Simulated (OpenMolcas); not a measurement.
**BH3O3 (boric acid) at 6 levels**

Wanted: a comparison of 6 runs (HF/3-21G, B3LYP/6-31G, B3LYP/6-31G*, B3LYP/aug-cc-pVDZ, MP2/6-311G**, MP2/def2-SVPD) of BH3O3 (boric acid). 

The calculation is run with OpenMolcas 26.06.

4 further runs of the same task are left out: 4 set aside as unsound or not needed.

## (1) The molecule

The species is BH3O3 (7 atoms), meant as a singlet with charge 0. SMILES: `OB(O)O`. The shape is that of a PBE0-D4/def2-TZVP optimisation. This is a higher conformer, about 20 kJ/mol above the lowest found by a separate search.

Bond lengths: O1–B2 1.367 Å, B2–O3 1.360 Å, B2–O4 1.376 Å, O1–H5 0.957 Å, O3–H6 0.959 Å, O4–H7 0.957 Å. Angles: O1–B2–O3 116.5°, O1–B2–O4 125.2°, O3–B2–O4 118.3°, B2–O1–H5 115.3°, B2–O3–H6 111.6°, B2–O4–H7 115.8°.

## (2) Energy and forces at HF/3-21G (run 1)

mol.xyz

```xyz
7

O     -1.109700     0.802600     0.321900
B     -0.012200    -0.006800     0.228700
O      0.501200    -0.469300     1.400100
O      0.600700    -0.381300    -0.945400
H     -1.457400     1.118600    -0.511500
H      1.266800    -1.028200     1.254500
H      0.210500    -0.035700    -1.748300
```

mol.inp

```
&GATEWAY
 BasLib
 $CurrDir
 Coord
 mol.xyz
 Basis
 3-21G
 Group
 NoSym

&SEWARD

&SCF
 Thresholds
 1e-10 1e-07 1e-07 1e-05
 PrOrbitals
 1 2

&ALASKA
```

The basis set 3-21G is read from a file made from the Basis Set Exchange's data (not shown).

The run is started by

```bash
$ export MOLCAS_MEM=1860
$ pymolcas mol.inp > mol.log
```

Standard output:

```text
--- Start Module: gateway ---
[...]
--- Stop Module: gateway /rc=_RC_ALL_IS_WELL_ ---
[...]
      Basis functions           42
[...]
--- Start Module: scf ---
[...]
       Convergence after  13 Iterations
[...]
::    Total SCF energy                               -249.7942131588
[...]
      Total spin, S                                     0.0000000000
[...]
      Total electronic charge=   32.000000
      Total            charge=   -0.000000
[...]
      Dipole Moment (debye):
      Origin of the operator (angstrom)=   -0.0039   -0.0127    0.2246
                   X=  2.1636E-02               Y=  2.5600E-01               Z= -3.9340E+00           Total=  3.9424E+00
      Quadrupole Moment (debye*angstrom):
[...]
--- Stop Module: scf /rc=_RC_ALL_IS_WELL_ ---
--- Start Module: alaska ---
[...]
 *              Molecular gradients               *
 **************************************************
  Irreducible representation: a
 ------------------------------------------------------------------------------------------
                              X                       Y                       Z
 ------------------------------------------------------------------------------------------
  O1                6.02651301185375E-03   -5.17050502864702E-03    1.00246324836544E-02
  B2                1.44302172946753E-04    1.23092975608780E-03   -1.94116200802243E-02
  O3               -7.96128884672243E-03    6.14484769010870E-03   -3.30201721187962E-03
  O4                2.26874485607098E-03   -2.20311278936247E-03    7.46882268977345E-03
  H5                1.04759621828991E-02   -7.92211062795567E-03    1.96397674635929E-03
  H6               -6.92517316601915E-03    5.67817593560749E-03   -7.65671758959807E-03
  H7               -4.02906021100757E-03    2.24177506414791E-03    1.09129229618565E-02
 ------------------------------------------------------------------------------------------
--- Stop Module: alaska /rc=_RC_ALL_IS_WELL_ ---
[...]
```

It took 1.4 s on 1 thread of Intel Xeon 6975P-C (Granite Rapids), shared host; peak memory 0.38 GiB.

## (3) Energy and forces at B3LYP/6-31G (run 2)

run.input

```
&GATEWAY
BASLIB = $CurrDir
COORD
7
angstrom
O       -1.109700       0.802600       0.321900
B       -0.012200      -0.006800       0.228700
O        0.501200      -0.469300       1.400100
O        0.600700      -0.381300      -0.945400
H       -1.457400       1.118600      -0.511500
H        1.266800      -1.028200       1.254500
H        0.210500      -0.035700      -1.748300
BASIS = 6-31G
GROUP = NoSym
&SEWARD
GRIDINPUT
Grid=UltraFine
End of Grid
&SCF
KSDFT = B3LYP
THRESHOLDS = 1e-10 1e-07 1e-07 1e-05
PRORBITALS = 1 2
&ALASKA
```

The basis set 6-31G is read from a file made from the Basis Set Exchange's data (not shown).

The run is started by

```bash
$ export MOLCAS_MEM=1860
$ pymolcas run.input > run.log
```

Standard output:

```text
--- Start Module: gateway ---
[...]
--- Stop Module: gateway /rc=_RC_ALL_IS_WELL_ ---
[...]
      Basis functions           42
[...]
--- Start Module: scf ---
[...]
       Convergence after  13 Iterations
[...]
::    Total KS-DFT energy                            -252.3832929733
[...]
      Total spin, S                                     0.0000000000
[...]
      Total electronic charge=   32.000000
      Total            charge=   -0.000000
[...]
      Dipole Moment (debye):
      Origin of the operator (angstrom)=   -0.0039   -0.0127    0.2246
                   X=  2.6812E-02               Y=  2.4022E-01               Z= -3.7612E+00           Total=  3.7689E+00
      Quadrupole Moment (debye*angstrom):
[...]
--- Stop Module: scf /rc=_RC_ALL_IS_WELL_ ---
[...]
--- Start Module: alaska ---
[...]
 *              Molecular gradients               *
 **************************************************
  Irreducible representation: a
 ------------------------------------------------------------------------------------------
                              X                       Y                       Z
 ------------------------------------------------------------------------------------------
  O1                5.18285148473296E-03   -3.61162278873550E-03   -3.47182101766386E-03
  B2                1.20157376828012E-03    1.89435140618255E-04   -1.57223866451197E-02
  O3                9.45091627890360E-04   -2.10216221146808E-04   -7.12127418511699E-03
  O4               -6.47471721069692E-03    4.56383778666947E-03    3.60821963214519E-03
  H5                1.20705776628354E-02   -9.65916656696186E-03    9.95912173011337E-03
  H6               -1.33194586858973E-02    1.02280703240729E-02   -4.73027356563269E-03
  H7                3.94081352821374E-04   -1.50033767453062E-03    1.74784140512751E-02
 ------------------------------------------------------------------------------------------
--- Stop Module: alaska /rc=_RC_ALL_IS_WELL_ ---
[...]
```

Run time: 11 s. Hardware: 1 thread of Intel Xeon 6975P-C (Granite Rapids), shared host; peak memory 0.38 GiB.

Run 3 isn't shown in full; the table further down has it.

## (4) Energy and gradient at B3LYP/aug-cc-pVDZ (run 4)

mol.inp

```
>>> EXPORT MOLCAS_PRINT=2

&GATEWAY
  BasLib
  $CurrDir
  Coord
  7
  angstrom
  O       -1.109700       0.802600       0.321900
  B       -0.012200      -0.006800       0.228700
  O        0.501200      -0.469300       1.400100
  O        0.600700      -0.381300      -0.945400
  H       -1.457400       1.118600      -0.511500
  H        1.266800      -1.028200       1.254500
  H        0.210500      -0.035700      -1.748300
  Basis
  aug-cc-pVDZ
  Group
  NoSym

&SEWARD
  GridInput
  Grid=UltraFine
  End of Grid

&SCF
  KSDFT
  B3LYP
  Thresholds
  1e-10 1e-07 1e-07 1e-05
  PrOrbitals
  1

&ALASKA
```

The basis set aug-cc-pVDZ is read from a file made from the Basis Set Exchange's data (not shown).

The run is started by

```bash
$ export MOLCAS_MEM=1860
$ pymolcas mol.inp > mol.log
```

Standard output:

```text
--- Start Module: gateway ---
[...]
--- Stop Module: gateway /rc=_RC_ALL_IS_WELL_ ---
[...]
      Basis functions          119
[...]
--- Start Module: scf ---
[...]
       Convergence after  14 Iterations
[...]
::    Total KS-DFT energy                            -252.5338076343
[...]
      Total spin, S                                     0.0000000000
[...]
      Total electronic charge=   32.000000
      Total            charge=   -0.000000
[...]
      Dipole Moment (debye):
      Origin of the operator (angstrom)=   -0.0039   -0.0127    0.2246
                   X=  3.0886E-03               Y=  1.9772E-01               Z= -2.8918E+00           Total=  2.8986E+00
      Quadrupole Moment (debye*angstrom):
[...]
--- Stop Module: scf /rc=_RC_ALL_IS_WELL_ ---
[...]
--- Start Module: alaska ---
[...]
 *              Molecular gradients               *
 **************************************************
  Irreducible representation: a
 ------------------------------------------------------------------------------------------
                              X                       Y                       Z
 ------------------------------------------------------------------------------------------
  O1                4.15764501354943E-03   -2.77355457682571E-03   -4.56512757945049E-03
  B2                1.15221888026052E-04   -1.66232197160804E-04    1.07991631565252E-03
  O3                6.73699359749147E-04   -3.33583264107151E-05   -6.76041088512846E-03
  O4               -4.82359853195469E-03    3.42898442956141E-03    2.27315451052235E-03
  H5                1.95912014305222E-03   -1.71958515419535E-03    3.82662408096746E-03
  H6               -3.73223723402649E-03    2.77781461969617E-03   -2.52289294874752E-05
  H7                1.65014936163832E-03   -1.51406879470461E-03    4.17107248704696E-03
 ------------------------------------------------------------------------------------------
--- Stop Module: alaska /rc=_RC_ALL_IS_WELL_ ---
[...]
```

Wall time 61 s (1 thread of Intel Xeon 6975P-C (Granite Rapids), shared host); peak memory 0.75 GiB.

Run 5 isn't shown in full; the table further down has it.

## (5) A single-point energy at MP2/def2-SVPD (run 6)

calc.input

```
&GATEWAY
  BasLib = $CurrDir
  Coord
  7
  angstrom
  O       -1.109700       0.802600       0.321900
  B       -0.012200      -0.006800       0.228700
  O        0.501200      -0.469300       1.400100
  O        0.600700      -0.381300      -0.945400
  H       -1.457400       1.118600      -0.511500
  H        1.266800      -1.028200       1.254500
  H        0.210500      -0.035700      -1.748300
  Basis = def2-SVPD
  Group = NoSym

&SEWARD

&SCF
  Thresholds = 1e-10 1e-07 1e-07 1e-05
  PrOrbitals = 1 1

&MBPT2
  Frozen = 4
```

The basis set def2-SVPD is read from a file made from the Basis Set Exchange's data (not shown).

The run is started by

```bash
$ export MOLCAS_MEM=1860
$ pymolcas calc.input > calc.log
```

Standard output:

```text
--- Start Module: gateway ---
[...]
--- Stop Module: gateway /rc=_RC_ALL_IS_WELL_ ---
[...]
      Basis functions          113
[...]
--- Start Module: scf ---
[...]
       Convergence after  13 Iterations
[...]
::    Total SCF energy                               -251.0169980859
[...]
      Total spin, S                                     0.0000000000
[...]
      Total electronic charge=   32.000000
      Total            charge=   -0.000000
[...]
      Dipole Moment (debye):
      Origin of the operator (angstrom)=   -0.0039   -0.0127    0.2246
                   X= -4.0785E-03               Y=  2.2433E-01               Z= -3.1998E+00           Total=  3.2077E+00
      Quadrupole Moment (debye*angstrom):
[...]
--- Stop Module: scf /rc=_RC_ALL_IS_WELL_ ---
[...]
--- Start Module: mbpt2 ---
[...]
WARNING!
Default frozen orbitals as non valence orbitals is overwritten by user input.
Default values:   4
[...]
       Reference weight ( Cref**2 )         =        0.84733
::    Total MBPT2 energy                             -251.6871595538
[...]
      Total MBPT2 calculations                           0.47      0.54
--- Stop Module: mbpt2 /rc=_RC_ALL_IS_WELL_ ---
[...]
```

Wall time 16 s (1 thread of Intel Xeon 6975P-C (Granite Rapids), shared host); peak memory 0.68 GiB.

## (6) The series

| run | level | integration grid | SCF convergence threshold | energy (Eh) | dipole moment (D) of the reference | HOMO energy (eV) | LUMO energy (eV) | wall time |
| --- | --- | --- | --- | --- | --- | --- | --- | --- |
| 1 | HF/3-21G | – | 1e-10 | -249.794213 | 3.94 | -13.04 | 5.95 | 1.4 s |
| 2 | B3LYP/6-31G | UltraFine | 1e-10 | -252.383293 | 3.77 | -8.45 | 0.66 | 11 s |
| 3 | B3LYP/6-31G* (spherical functions) | UltraFine | 1e-10 | -252.462128 | 3.14 | -8.31 | 1.10 | 17 s |
| 4 | B3LYP/aug-cc-pVDZ | UltraFine | 1e-10 | -252.533808 | 2.90 | -8.97 | -0.99 | 61 s |
| 5 | MP2/6-311G** | – | – | -251.946045 | 3.33 | -13.48 | 3.29 | 14 s |
| 6 | MP2/def2-SVPD | – | 1e-10 | -251.687160 | 3.21 | -13.77 | 1.32 | 16 s |

## (7) Results

| quantity | value |
| --- | --- |
| run 6: total energy | -251.68716 Eh |
| run 6: dipole moment (mean-field density) | 3.21 D |
| run 6: HOMO energy (Hartree–Fock orbitals) | -13.77 eV |
| run 6: LUMO energy (Hartree–Fock orbitals) | 1.32 eV |
| run 6: HOMO–LUMO gap (Hartree–Fock orbitals) | 15.09 eV |
| run 6: correlation energy (4 core orbitals frozen) | -670.2 mEh |

**Reading.** Over runs 1, 2, 3, 4 the dipole moment (its size) runs from 2.90 D (B3LYP/aug-cc-pVDZ) to 3.94 D (HF/3-21G). The two ends differ in method and basis. Over runs 1, 2, 3, 4 the HOMO–LUMO gap runs from 7.98 eV (B3LYP/aug-cc-pVDZ) to 18.98 eV (HF/3-21G). All runs together took 2 min, the longest 61 s.
